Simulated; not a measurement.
# Alloy of Li2O and Li2S (26 of 32 O sites exchanged), 96 atoms, part 2 of 3

unnamed code, PAW. The steps go on from the part before.

### Step 3. HSE06 on the final geometry

File in.yaml:

```yaml
crystal:
  lattice:
    - [11.034803, 0.000000, 0.000000]
    - [0.000000, 11.034803, 0.000000]
    - [0.000000, 0.000000, 11.034803]
  atoms:
    - { symbol: Li, position: [0.378352, 0.124838, 0.126128] }
    - { symbol: Li, position: [0.360937, 0.120961, 0.606071] }
    - { symbol: Li, position: [0.380354, 0.623510, 0.122748] }
    - { symbol: Li, position: [0.386957, 0.598411, 0.608567] }
    - { symbol: Li, position: [0.866258, 0.108445, 0.156723] }
    - { symbol: Li, position: [0.897151, 0.154951, 0.658474] }
    - { symbol: Li, position: [0.877927, 0.624172, 0.122600] }
    - { symbol: Li, position: [0.858443, 0.626153, 0.637151] }
    - { symbol: Li, position: [0.129478, 0.373508, 0.127116] }
    - { symbol: Li, position: [0.043246, 0.390731, 0.643961] }
    - { symbol: Li, position: [0.124743, 0.872489, 0.129478] }
    - { symbol: Li, position: [0.122116, 0.873396, 0.627800] }
    - { symbol: Li, position: [0.630504, 0.377890, 0.113187] }
    - { symbol: Li, position: [0.572441, 0.389455, 0.579870] }
    - { symbol: Li, position: [0.634293, 0.883171, 0.134436] }
    - { symbol: Li, position: [0.623064, 0.874801, 0.623634] }
    - { symbol: Li, position: [0.143665, 0.121285, 0.399757] }
    - { symbol: Li, position: [0.104188, 0.134457, 0.861300] }
    - { symbol: Li, position: [0.139584, 0.629709, 0.362291] }
    - { symbol: Li, position: [0.120716, 0.619386, 0.866211] }
    - { symbol: Li, position: [0.645562, 0.100974, 0.359481] }
    - { symbol: Li, position: [0.618285, 0.135844, 0.871619] }
    - { symbol: Li, position: [0.619000, 0.609341, 0.389387] }
    - { symbol: Li, position: [0.633861, 0.623344, 0.855291] }
    - { symbol: Li, position: [0.125271, 0.126024, 0.130687] }
    - { symbol: Li, position: [0.132058, 0.158980, 0.627747] }
    - { symbol: Li, position: [0.124820, 0.620512, 0.120422] }
    - { symbol: Li, position: [0.089862, 0.610910, 0.606507] }
    - { symbol: Li, position: [0.639685, 0.111329, 0.130510] }
    - { symbol: Li, position: [0.624698, 0.127913, 0.621908] }
    - { symbol: Li, position: [0.628116, 0.624808, 0.124729] }
    - { symbol: Li, position: [0.624532, 0.612399, 0.624636] }
    - { symbol: Li, position: [0.435319, 0.415682, 0.373918] }
    - { symbol: Li, position: [0.373848, 0.376786, 0.865039] }
    - { symbol: Li, position: [0.375019, 0.874563, 0.373855] }
    - { symbol: Li, position: [0.373709, 0.874838, 0.872659] }
    - { symbol: Li, position: [0.907839, 0.397591, 0.412557] }
    - { symbol: Li, position: [0.909220, 0.333960, 0.867465] }
    - { symbol: Li, position: [0.860444, 0.896252, 0.365277] }
    - { symbol: Li, position: [0.873552, 0.867281, 0.878126] }
    - { symbol: Li, position: [0.382176, 0.372133, 0.119246] }
    - { symbol: Li, position: [0.318160, 0.335951, 0.609658] }
    - { symbol: Li, position: [0.376835, 0.874238, 0.124960] }
    - { symbol: Li, position: [0.372807, 0.871148, 0.622173] }
    - { symbol: Li, position: [0.881682, 0.371268, 0.132814] }
    - { symbol: Li, position: [0.818237, 0.430946, 0.626169] }
    - { symbol: Li, position: [0.860216, 0.879908, 0.136550] }
    - { symbol: Li, position: [0.872686, 0.880109, 0.625789] }
    - { symbol: Li, position: [0.370390, 0.144410, 0.386276] }
    - { symbol: Li, position: [0.371520, 0.126631, 0.869085] }
    - { symbol: Li, position: [0.392730, 0.627369, 0.390765] }
    - { symbol: Li, position: [0.371046, 0.622468, 0.865579] }
    - { symbol: Li, position: [0.888975, 0.144781, 0.399523] }
    - { symbol: Li, position: [0.861534, 0.105552, 0.895995] }
    - { symbol: Li, position: [0.886964, 0.620347, 0.406977] }
    - { symbol: Li, position: [0.856135, 0.600560, 0.860831] }
    - { symbol: Li, position: [0.184627, 0.334264, 0.388552] }
    - { symbol: Li, position: [0.125960, 0.358068, 0.856987] }
    - { symbol: Li, position: [0.121377, 0.877469, 0.379741] }
    - { symbol: Li, position: [0.121477, 0.875049, 0.877094] }
    - { symbol: Li, position: [0.668090, 0.350096, 0.350990] }
    - { symbol: Li, position: [0.647141, 0.400346, 0.834880] }
    - { symbol: Li, position: [0.631853, 0.875688, 0.364072] }
    - { symbol: Li, position: [0.623651, 0.873997, 0.875709] }
    - { symbol: S, position: [0.996342, 0.999025, 0.009838] }
    - { symbol: S, position: [0.998957, 0.008256, 0.509059] }
    - { symbol: S, position: [0.000205, 0.489908, 0.992379] }
    - { symbol: S, position: [0.502229, 0.002013, 0.000226] }
    - { symbol: S, position: [0.503431, 0.000897, 0.493393] }
    - { symbol: S, position: [0.504624, 0.499518, 0.988977] }
    - { symbol: S, position: [0.249428, 0.248854, 0.997675] }
    - { symbol: S, position: [0.248938, 0.746158, 0.998396] }
    - { symbol: S, position: [0.246394, 0.743820, 0.500979] }
    - { symbol: S, position: [0.755980, 0.250083, 0.998867] }
    - { symbol: S, position: [0.754331, 0.260355, 0.513790] }
    - { symbol: S, position: [0.749062, 0.747776, 0.000241] }
    - { symbol: S, position: [0.747652, 0.753727, 0.499044] }
    - { symbol: S, position: [0.252149, 0.002241, 0.253602] }
    - { symbol: S, position: [0.244664, 0.003547, 0.748094] }
    - { symbol: S, position: [0.262740, 0.492937, 0.259531] }
    - { symbol: S, position: [0.235482, 0.490553, 0.729514] }
    - { symbol: S, position: [0.749507, 0.005073, 0.752295] }
    - { symbol: S, position: [0.760368, 0.502608, 0.255311] }
    - { symbol: S, position: [0.010762, 0.255023, 0.269077] }
    - { symbol: S, position: [0.997727, 0.748136, 0.255736] }
    - { symbol: S, position: [0.993977, 0.747476, 0.750802] }
    - { symbol: S, position: [0.512121, 0.250133, 0.252716] }
    - { symbol: S, position: [0.491569, 0.258096, 0.732040] }
    - { symbol: S, position: [0.503475, 0.748301, 0.250169] }
    - { symbol: S, position: [0.496901, 0.746333, 0.744089] }
    - { symbol: O, position: [0.956109, 0.506799, 0.541052] }
    - { symbol: O, position: [0.502610, 0.519666, 0.492700] }
    - { symbol: O, position: [0.251071, 0.222565, 0.501191] }
    - { symbol: O, position: [0.745757, 0.994541, 0.244344] }
    - { symbol: O, position: [0.736918, 0.526053, 0.742289] }
    - { symbol: O, position: [0.014306, 0.252506, 0.754930] }
kpoints:
  mp_grid: { grid: [1, 1, 1] }
hamiltonian:
  xc: hse06
scf:
  occupations: { method: fermi_dirac, width: 0.01 }
output:
  forces: true
  eigenvalues: true
  populations: true
  eigenstates: { kpoints: [[0, 0, 0]], e_range: [-6.0, 6.0], localisation: true }
```

On the command line:

```
> dft run in.yaml --threads 2 --pin off --max-ram 19000MiB --runs-dir r --events-out ev --progress --plain --backend cuda --devices 0, --max-vram 18GiB
```

Output:

```text
Pseudopotentials: kind: paw
Functional definition: HSE06
  parameter a = 0.25
  parameter omega = 0.11/bohr
  exchange = pbe_x - a*pbe_x_sr(omega) + a*exact_x_sr(omega)
  correlation = pbe_c
Crystal: 96 atoms, lattice volume = 1343.674 Å³
Basis set: ecut = 420 eV, 26193 PW (Γ), exchange–correlation on 150×150×150 points (8 copies of the dense FFT grid, shifted against one another)
Bands: 288, of which v1, the nominal top of the filled ones, is band 192 counted from 1 (191 counted from 0)
Symmetry: 1 space group operations
Space group: P1 (ITA 1), of the structure as read, at distance tolerance 1.1e-4 Å
k-points: 1
Non-local potential: Li, projectors of the file, l = 0: 3, l = 1: 2, l = 2: 1
Non-local potential: S, projectors of the file, l = 0: 2, l = 1: 2, l = 2: 2
Non-local potential: O, projectors of the file, l = 0: 2, l = 1: 2, l = 2: 1
PAW form: soft (Blöchl's): semilocal exchange-correlation on the pseudo side does not see the compensation charge
PAW frozen core: S, regenerated for the run's functional, and the local potential with it (the file was generated under x = pbe(κ = 0.804, μ = 0.2195149727645171), c = pbe(β = 0.06672455060314922))
PAW frozen core: O, regenerated for the run's functional, and the local potential with it (the file was generated under x = pbe(κ = 0.804, μ = 0.2195149727645171), c = pbe(β = 0.06672455060314922))
PAW one-centre angular grid: Li, 110 points (default); XC on 96 Gauss nodes
PAW one-centre angular grid: S, 110 points (default); XC on 64 Gauss nodes
PAW one-centre angular grid: O, 110 points (default); XC on 96 Gauss nodes
Initial density: superposition of atomic densities (neutral atoms: chi_scale 0, normalization atom), corrected by the library's trained network
Initial wavefunctions: pseudopotential atomic-orbital guess
Functional: x = pbe(κ = 0.804, μ = 0.2195149727645171), c = pbe(β = 0.06672455060314922), warm-up for x = pbe(κ = 0.804, μ = 0.2195149727645171) + 0.25 (exact − pbe) at short range (hse, ω = 0.20786987370883472 Å⁻¹), c = pbe(β = 0.06672455060314922); HSE06 as pw.x's `hse` composes it (authors' and Libxc's form: `xc: wpbeh`)
SCF iter   1: F=—  HF=-40077.137998 eV  |F-HF|=—  |Δ(HF+E_count)|=         —  Δρ=7.12e-4  dr2=2.40e-2  ethr=1.77e-3  ⟨swp⟩=16.0  Hψ=1862  notcnv=0
preconditioner: auto → none  [insulator: Δε(μ)=3.286 eV  Ē_g=10.796 eV  σ=0.010 eV  W_gap=1.00  n_scr=250 (ndim 8)  ℏωp=16.2 eV  f_vac=0.001  D(μ)=0.00/eV (n_scr^D=0)]
SCF iter   2: F=—  HF=-40077.138513 eV  |F-HF|=—  |Δ(HF+E_count)|=   5.15e-4  Δρ=4.07e-4  dr2=3.45e-3  ethr=6.26e-6  ⟨swp⟩=12.0  Hψ=1062  notcnv=0  defer=15
SCF iter   3: F=-40077.138773 eV  HF=-40077.139006 eV  |F-HF|=2.34e-4  |Δ(HF+E_count)|=   4.93e-4  Δρ=1.55e-4  dr2=8.79e-4  ethr=8.97e-7  ⟨swp⟩=5.0  Hψ=855  notcnv=0  defer=28
SCF 1 stopped early in 3 iterations: F = -40077.138773 eV  dr2 = 8.79e-4
Initial density: handed on by an earlier stage of this run
Initial wavefunctions: those handed on with the density
Functional: x = pbe(κ = 0.804, μ = 0.2195149727645171) + 0.25 (exact − pbe) at short range (hse, ω = 0.20786987370883472 Å⁻¹), c = pbe(β = 0.06672455060314922); HSE06 as pw.x's `hse` composes it (authors' and Libxc's form: `xc: wpbeh`)
Exchange kernel: α = 0.2500, screened, ω = 0.2079 Å⁻¹, Wigner–Seitz truncation, v(0) = 949.3872 eV·Å³, q-mesh 1×1×1, nearest image of the exchange supercell L = 11.03 Å, pair-density grid 54×54×54, without the augmentation charges, whose exchange is taken in its separable form (sized by the pseudopotential files, 75×75×75 at the most)
Frozen-core exchange: fock
SCF iter   1: F=—  HF=-40099.026266 eV  |F-HF|=—  |Δ(HF+E_count)|=         —  Δρ=3.44e-3  dr2=1.89e-1  ethr=2.29e-6  ⟨swp⟩=11.0  Hψ=1518  notcnv=0
preconditioner: auto → none  [insulator: Δε(μ)=4.238 eV  Ē_g=11.804 eV  σ=0.010 eV  W_gap=1.00  n_scr=250 (ndim 8)  ℏωp=15.8 eV  f_vac=0.001  D(μ)=0.00/eV (n_scr^D=0)]
SCF iter   2: F=—  HF=-40098.985757 eV  |F-HF|=—  |Δ(HF+E_count)|=   4.05e-2  Δρ=2.84e-3  dr2=7.64e-2  ethr=2.29e-6  ⟨swp⟩=5.0  Hψ=1107  notcnv=0
SCF iter   3: F=—  HF=-40098.971606 eV  |F-HF|=—  |Δ(HF+E_count)|=   1.42e-2  Δρ=9.59e-4  dr2=2.13e-2  ethr=2.29e-6  ⟨swp⟩=5.0  Hψ=950  notcnv=0
SCF iter   4: F=—  HF=-40099.034988 eV  |F-HF|=—  |Δ(HF+E_count)|=   6.34e-2  Δρ=7.81e-4  dr2=1.10e-2  ethr=2.29e-6  ⟨swp⟩=6.0  Hψ=960  notcnv=0
SCF iter   5: F=—  HF=-40099.032558 eV  |F-HF|=—  |Δ(HF+E_count)|=   2.43e-3  Δρ=3.37e-4  dr2=2.25e-3  ethr=2.29e-6  ⟨swp⟩=3.0  Hψ=509  notcnv=0
iter 6 solved again at ethr=2.51e-8 eV; its pass at ethr=5.10e-7 eV (dr2=9.64e-5 eV) is discarded
SCF iter   6: F=—  HF=-40099.032089 eV  |F-HF|=—  |Δ(HF+E_count)|=   4.69e-4  Δρ=7.75e-5  dr2=1.71e-4  ethr=2.51e-8  ⟨swp⟩=3.0  Hψ=1006  notcnv=0
SCF iter   7: F=—  HF=-40099.032854 eV  |F-HF|=—  |Δ(HF+E_count)|=   7.65e-4  Δρ=1.17e-4  dr2=1.57e-4  ethr=2.51e-8  ⟨swp⟩=7.0  Hψ=792  notcnv=0
SCF iter   8: F=-40099.032818 eV  HF=-40099.032820 eV  |F-HF|=1.55e-6  |Δ(HF+E_count)|=   3.41e-5  Δρ=1.51e-5  dr2=4.98e-6  ethr=2.51e-8  ⟨swp⟩=3.0  Hψ=561  notcnv=0
SCF 2 stopped early in 8 iterations: F = -40099.032818 eV  dr2 = 4.98e-6
  Residual-converged pass: ⟨swp⟩=3.0  Hψ=672  notcnv=0  max |occ|·‖R‖ = 4.9e-6 eV (tolerance 6.7e-6 eV)  dr2=4.88e-6  dr2_onsite=9.10e-8  max |Δocc| = 0.0e0
[... from here the SCF cycle lines were not kept, up to the last twenty ...]
hybrid outer 1: dexx = +6.943e-2 eV, tail = 4.24e-5 eV
SCF iter   1: F=—  HF=-40099.033267 eV  |F-HF|=—  |Δ(HF+E_count)|=         —  Δρ=2.32e-5  dr2=8.05e-6  ethr=5.53e-8  ⟨swp⟩=15.0  Hψ=961  notcnv=0
preconditioner: auto → none  [insulator: Δε(μ)=4.266 eV  Ē_g=11.798 eV  σ=0.010 eV  W_gap=1.00  n_scr=250 (ndim 8)  ℏωp=15.8 eV  f_vac=0.004  D(μ)=0.00/eV (n_scr^D=0)]
SCF iter   2: F=—  HF=-40099.033265 eV  |F-HF|=—  |Δ(HF+E_count)|=   1.77e-6  Δρ=4.94e-6  dr2=1.65e-7  ethr=1.98e-9  ⟨swp⟩=3.0  Hψ=554  notcnv=0
SCF iter   3: F=-40099.033266 eV  HF=-40099.033266 eV  |F-HF|=7.81e-9  |Δ(HF+E_count)|=   3.67e-7  Δρ=1.89e-6  dr2=2.99e-8  ethr=3.32e-11  ⟨swp⟩=7.0  Hψ=922  notcnv=0  defer=16
SCF 3 converged in 3 iterations: F = -40099.033266 eV  dr2 = 2.99e-8
  Residual-converged pass: ⟨swp⟩=2.0  Hψ=479  notcnv=0  max |occ|·‖R‖ = 2.3e-6 eV (tolerance 3.1e-6 eV)  dr2=3.02e-8  dr2_onsite=1.28e-9  max |Δocc| = 0.0e0
hybrid outer 2: dexx = +3.506e-7 eV, tail = 6.61e-8 eV, Δε = 1.96e-3 eV (about 9.23e-5 eV left of the loop's levels), ΔF = 1.54e-3 eV/Å (tail 5.92e-4)
NSCF: frozen V_eff on 1 k-points
hybrid SCF converged: 2 outer / 11 inner (+3 warm-up), last move |dexx| = 3.51e-7 eV, tail = 6.61e-8 eV
Stability not checked: this state was not tested for a lower state beside it, because the functional holds exact exchange (a hybrid, or Hartree-Fock), whose exchange loop this test does not read (fock_operator; see scf.lower_state_search)
Free energy (F): -40099.033266 eV
Harris-Foulkes:  -40099.033266 eV  (|F-HF|=7.81e-9)
Internal energy: -40099.033266 eV  (E = F + TS)
E sigma→0 (E₀):  -40099.033266 eV
Fermi energy:    3.973475 eV
--- Per-component energies (eV) ---
  E_band       = -6440.260572
  E_kinetic    = 5320.099474
  E_local      = -13824.981836  (includes V_loc(G=0)·N_el)
  E_nonlocal   = -1107.536697
  E_hartree    = 4460.017442
  E_xc         = -2999.695085
  E_vxc        = -3063.586970  (∫ρ·V_xc dr)
  E_exx        = -1149.879145  (= α·E_x^exact, valence–valence)
  E_paw        = -17491.312879  (= ΣΔE_a)
  E_vpaw       = -384.546198  (= ΣTr[D̂ρ^β])
  E_aug_tail   = 0.015241  (compensation charges beyond the density's cutoff)
  E_ewald      = -13303.172766
  E_core_change = -2.587019  (= ΣΔE_core)
  E_smearing   = -0.000000  (= −TS)
  E_closure    = 0.000004  (closes the sum)
  Σ components = -40099.033266   (vs F -40099.033266, Δ=7.28e-12)
--- Forces (eV/Å), atoms counted from 1 ---
  atom   1  Li    -0.00181302    -0.00128020    -0.00108725
  atom   2  Li    -0.02560746     0.03199492    -0.02621310
  atom   3  Li     0.01087860     0.00955035    -0.00274585
  atom   4  Li     0.02747705     0.00154174    -0.02996989
  atom   5  Li    -0.02517484    -0.02832074     0.00956334
  atom   6  Li     0.03482129     0.01179760     0.01895696
  atom   7  Li    -0.00361787     0.00421887     0.00963917
  atom   8  Li     0.00654543    -0.05400755    -0.00794719
  atom   9  Li     0.00338715    -0.00422215    -0.00090097
  atom  10  Li    -0.02324324     0.02257173     0.02287982
  atom  11  Li    -0.00087004     0.00544756     0.00657794
  atom  12  Li     0.00301117     0.00437409     0.00422274
  atom  13  Li     0.00810131    -0.00077306    -0.00074026
  atom  14  Li    -0.02136430     0.03941088    -0.01735528
  atom  15  Li     0.02321574     0.01961622     0.02552711
  atom  16  Li     0.00412391     0.00044722    -0.00547327
  atom  17  Li     0.03336173     0.03044250     0.03402428
  atom  18  Li    -0.00416963     0.03697398    -0.02670001
  atom  19  Li     0.02394620     0.03262408    -0.00627932
  atom  20  Li    -0.00547181     0.00530876     0.00231164
  atom  21  Li     0.00672414    -0.02669766    -0.02685293
  atom  22  Li     0.00780343    -0.00358778     0.00328572
  atom  23  Li    -0.02607460    -0.00085126     0.03190041
  atom  24  Li     0.03161627    -0.02461216    -0.03121971
  atom  25  Li     0.00193702    -0.00758246    -0.00561421
  atom  26  Li     0.00258659    -0.00259430    -0.00458908
  atom  27  Li    -0.00752716     0.00512576    -0.01102177
  atom  28  Li    -0.03614664    -0.03095473    -0.00324253
  atom  29  Li     0.01374941    -0.02383374     0.01120519
  atom  30  Li    -0.00427426    -0.00309185    -0.00083694
  atom  31  Li    -0.00117811     0.00466607    -0.00639190
  atom  32  Li     0.01326954    -0.01571425     0.01326315
  atom  33  Li     0.02845033     0.05551986     0.02548822
  atom  34  Li     0.01017473    -0.00211737     0.00163215
  atom  35  Li     0.00626419     0.00742656     0.00058797
  atom  36  Li     0.00198109     0.00176025     0.00070827
  atom  37  Li    -0.00149916     0.03991053     0.04290582
  atom  38  Li     0.05531221    -0.02892992     0.00647128
  atom  39  Li    -0.02092974     0.00589322    -0.01128521
  atom  40  Li     0.00220050    -0.00389647     0.00237167
  atom  41  Li    -0.00532970    -0.00461450    -0.01248507
  atom  42  Li    -0.02691673    -0.05740406    -0.01143988
  atom  43  Li    -0.00079833    -0.00623754    -0.00235076
  atom  44  Li    -0.00398807    -0.00860866     0.00210550
  atom  45  Li    -0.00683368     0.00680676    -0.00617711
  atom  46  Li     0.01699212     0.07360585    -0.00437393
  atom  47  Li    -0.02002080     0.01167139     0.00948405
  atom  48  Li    -0.00560956    -0.00451512    -0.00348070
  atom  49  Li    -0.03487718    -0.00667393     0.03083151
  atom  50  Li    -0.00853807    -0.00370738    -0.00095383
  atom  51  Li     0.02589805    -0.02791057     0.02315267
  atom  52  Li     0.00595017     0.00403618    -0.00262942
  atom  53  Li     0.01712893     0.00803629     0.01589843
  atom  54  Li    -0.01468347    -0.01106572     0.00435787
  atom  55  Li    -0.00907664    -0.02362594     0.02288551
  atom  56  Li    -0.03490247    -0.00227241    -0.03502752
  atom  57  Li     0.01884856    -0.06712738     0.00276434
  atom  58  Li    -0.03295235    -0.02745145    -0.02727973
  atom  59  Li     0.00042182    -0.00632735    -0.00170912
  atom  60  Li    -0.00089181    -0.00675681    -0.00716026
  atom  61  Li    -0.00340951     0.00080336    -0.00902331
  atom  62  Li     0.00617621     0.04814715    -0.01895279
  atom  63  Li     0.00884687     0.00321344    -0.01079042
  atom  64  Li    -0.00193797    -0.00615700    -0.00365724
  atom  65  S     -0.01518265     0.01641802    -0.00116675
  atom  66  S     -0.01370790     0.00516838    -0.03376180
  atom  67  S     -0.00196996     0.00514969     0.00028441
  atom  68  S      0.00238421     0.00368739     0.00588182
  atom  69  S      0.00874265    -0.00227806    -0.00060518
  atom  70  S     -0.01744818    -0.01059781     0.01585213
  atom  71  S      0.00958799     0.01153583     0.01224256
  atom  72  S     -0.00104065    -0.00843294     0.00731819
  atom  73  S     -0.01380225    -0.00212124    -0.02950143
  atom  74  S      0.01715490    -0.01510750    -0.02169217
  atom  75  S      0.00297853     0.01331047    -0.01149740
  atom  76  S      0.00483859     0.01176356     0.00851262
  atom  77  S      0.00200786     0.00937351     0.00117045
  atom  78  S     -0.00082826    -0.00290520    -0.01270744
  atom  79  S      0.00957572    -0.00193569     0.00923958
  atom  80  S     -0.01752383    -0.01244897     0.03022181
  atom  81  S      0.01164111    -0.03018129    -0.01319518
  atom  82  S      0.00977972     0.01770453     0.02086178
  atom  83  S     -0.01411480    -0.02986036    -0.00311977
  atom  84  S     -0.02041531    -0.00084845     0.00681276
  atom  85  S      0.02411242    -0.00845896    -0.00004993
  atom  86  S     -0.00116773     0.00602795     0.00252282
  atom  87  S      0.00689995     0.02052105     0.02310486
  atom  88  S      0.00638185     0.01675510    -0.00539685
  atom  89  S     -0.00462678     0.01103850    -0.00781029
  atom  90  S     -0.00145625     0.00349526     0.00789660
  atom  91  O     -0.01333877    -0.03548909     0.02087564
  atom  92  O     -0.01349804    -0.04731251    -0.01136410
  atom  93  O      0.01054685     0.05484712     0.00816954
  atom  94  O      0.00393229     0.01213362    -0.01461660
  atom  95  O      0.00203909    -0.02809097     0.00199486
  atom  96  O     -0.02384539     0.01770228    -0.01742892
  max |Σ_I F_I| component: 1.11e-4 eV/Å
--- Band table (eV) ---
  k-point 0: bands = [... 180 lower levels ..., "1.2754", "1.3006", "1.3137", "1.3355", "1.3914", "1.4011", "1.4334", "1.4478", "1.4796", "1.7718", "1.8121", "1.8401", "6.1062", "6.1987", "6.2882", "6.5250", "7.2714", "7.3466", "7.4038", "7.6313", "7.6924", "7.7913", "7.8414", "7.9624", ... 84 higher levels ...]
--- Löwdin populations: 96 sites ---
  site symbol       q [e]
     0     Li      2.3450
     1     Li      2.3284
[... 94 atoms left out ...]
  spilling = 0.011904 (of n_electrons = 384.000000)
```

Run time: 47 s. Hardware: 1 × NVIDIA H100 80GB HBM3 with 2 threads of AMD EPYC 7R13, shared host; peak host memory 3.3 GiB.

At the Γ point alone the filled levels end at 1.840 eV and the empty ones begin at 6.106 eV, a spacing of 4.27 eV.

Frontier states and how far they spread:

```
level (eV)  spin  filling  atoms sharing it  main element  its share  largest atom
     -0.39  both     2.00              16.6             S       0.76    S73 (0.13)
     -0.36  both     2.00              13.7             S       0.76    S77 (0.14)
     -0.07  both     2.00              34.8             S       0.76             –
     -0.03  both     2.00              35.6             S       0.77             –
      0.00  both     2.00              33.8             S       0.78             –
      4.27  both     0.00              72.5            Li       0.78             –
      4.36  both     0.00              83.7            Li       0.78             –
      4.45  both     0.00              84.9            Li       0.78             –
```

Forces by HSE06 reach 0.08 eV/Å at most on these atoms (on Li46).

(Continued in part 3 of 3.)
